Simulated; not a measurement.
# VMo3Se8: one candidate of a structure search

The task: take a trial cell of VMo3Se8 to zero force and stress.

Computed with an electronic-structure code (DFT PBE, scalar-relativistic, plane waves, PAW, unless a step's input says otherwise).

1 further run of the same task is left out (it didn't finish).

**1. The starting structure**

The structure is hexagonal, space group P-6m2 (No. 187). The conventional cell has a = 3.325 Å, b = 3.325 Å, c = 32.146 Å, α = 90.00°, β = 90.00°, γ = 120.00°. V (site symmetry -6m2) has 6 Se at 2.50 Å as nearest neighbours. Mo (site symmetry 3m) has 6 Se at 2.54 Å as nearest neighbours. Mo (site symmetry -6m2) is surrounded by 6 Se at 2.54 Å. Se (site symmetry 3m) is surrounded by 3 Mo at 2.54 Å. Se (site symmetry 3m) has 3 V at 2.50 Å as nearest neighbours.

As a file:

```
CELL_PARAMETERS angstrom
3.32486 0.00000 0.00000
-1.66243 2.87942 0.00000
0.00000 0.00000 32.14625
ATOMIC_POSITIONS crystal
V 0.00000 0.00000 0.50000
Mo 0.00000 0.00000 0.74747
Mo 0.00000 0.00000 0.00000
Mo 0.00000 0.00000 0.25253
Se 0.33333 0.66667 0.79934
Se 0.33333 0.66667 0.05187
Se 0.33333 0.66667 0.30440
Se 0.33333 0.66667 0.54983
Se 0.33333 0.66667 0.94813
Se 0.33333 0.66667 0.20067
Se 0.33333 0.66667 0.45016
Se 0.33333 0.66667 0.69560
```

The start is the relaxed end of an invented cell (made as: elements ordered on the sites of the MoSe2 type, V/Mo on Mo (P-6m2, No. 187)), taken up again for a closer look.

**2. Probe: one point on a coarse mesh**

Contents of input.yaml:

```yaml
crystal:
  lattice:
    - [3.3248623, 0.0, 0.0]
    - [-1.6624311, 2.8794152, 0.0]
    - [0.0, 0.0, 32.1462457]
  atoms:
    - { symbol: V, position: [0.0, 0.0, 0.5], spin: -1.0 }
    - { symbol: Mo, position: [0.0, 0.0, 0.747466] }
    - { symbol: Mo, position: [0.0, 0.0, 0.0] }
    - { symbol: Mo, position: [0.0, 0.0, 0.252534] }
    - { symbol: Se, position: [0.3333333, 0.6666667, 0.799335] }
    - { symbol: Se, position: [0.3333333, 0.6666667, 0.051867] }
    - { symbol: Se, position: [0.3333333, 0.6666667, 0.304404] }
    - { symbol: Se, position: [0.3333333, 0.6666667, 0.549835] }
    - { symbol: Se, position: [0.3333333, 0.6666667, 0.948133] }
    - { symbol: Se, position: [0.3333333, 0.6666667, 0.200665] }
    - { symbol: Se, position: [0.3333333, 0.6666667, 0.450165] }
    - { symbol: Se, position: [0.3333333, 0.6666667, 0.695596] }
basis:
  ecutwfc: 420
kpoints:
  mp_grid: { grid: [6, 6, 1] }
hamiltonian:
  xc: pbe
scf:
  occupations: { method: gaussian, width: 0.1 }
  lower_state_search: "off"
output:
  forces: true
  stress: true
  eigenvalues: true
  populations: true
magnetization:
  spin_polarized: true
```

Run with:

```console
$ dft run input.yaml --threads 4 --pin off --max-ram 8192MiB --backend cpu --events-out ev --progress --plain --runs-dir out
```

The program printed, cut to the lines that bear on the results:

```text
[...]
SCF converged after 36 iterations
an eigenvalue changed by more than its tolerance at an iteration that met the thresholds in force, so the SCF went on 1 time: the last check found none over its tolerance
Magnetization: -0.9847 μB (91.0077 up, 91.9923 down)
Absolute magnetization: 1.2928 μB (∫|ρ↑−ρ↓|, with the PAW one-centre terms)
Spin contamination: 0.0360 ħ² per cell (⟨S²⟩ above its minimum at these occupations)
[...]
Free energy (F): -61541.392779 eV
[...]
E sigma→0 (E₀):  -61541.391005 eV
Entropy (-TS):   -0.003548 eV (-0.296 meV/atom)
Fermi energy:    8.117133 eV
[...]
--- Forces (eV/Å), atoms counted from 1 ---
  atom   1  V      0.00000000     0.00000000     0.00000000
[...]
--- Stress (GPa, compression-positive) ---
        0.005909       0.000000      -0.000000
        0.000000       0.005909      -0.000000
       -0.000000      -0.000000       0.003427
  P = ⅓ Tr σ = 0.0051 GPa (0.051 kbar)
--- Band table (eV; the first three rows and the last of 14) ---
[...]
--- Löwdin populations: 12 sites ---
  site symbol       q [e]    m [muB]
     0      V     12.3592    -1.1559
     1     Mo     13.7403    -0.0001
     2     Mo     13.7405     0.0000
     3     Mo     13.7403    -0.0001
     4     Se     16.0454    -0.0000
     5     Se     16.0441     0.0000
     6     Se     16.0405    -0.0002
     7     Se     16.2272     0.0994
     8     Se     16.0441     0.0000
     9     Se     16.0454    -0.0000
    10     Se     16.2272     0.0994
    11     Se     16.0405    -0.0002
  spilling = 0.003855 (of n_electrons = 183.000000)
```

Wall time 49 s (4 threads of Arm Neoverse V1, shared host); peak memory 1.2 GiB.

Per atom:

```tsv
atom	moment in the atom's sphere (μB)	Löwdin electrons
V1	-0.91	12.36
Mo2	0.00	13.74
Mo3	0.00	13.74
Mo4	0.00	13.74
Se5	0.00	16.05
Se6	0.00	16.04
Se7	0.00	16.04
Se8	0.05	16.23
Se9	0.00	16.04
Se10	0.00	16.05
Se11	0.05	16.23
Se12	0.00	16.04
```

The Löwdin counts miss 0.71 of the 183 electrons, which the atomic orbitals do not span, so they are no charges.

The probe gives pressure 0.0 GPa, largest force 0.01 eV/Å, gap on this mesh 0.21 eV. The relaxation goes to the converged mesh at once.

[end of part 1 of 3]
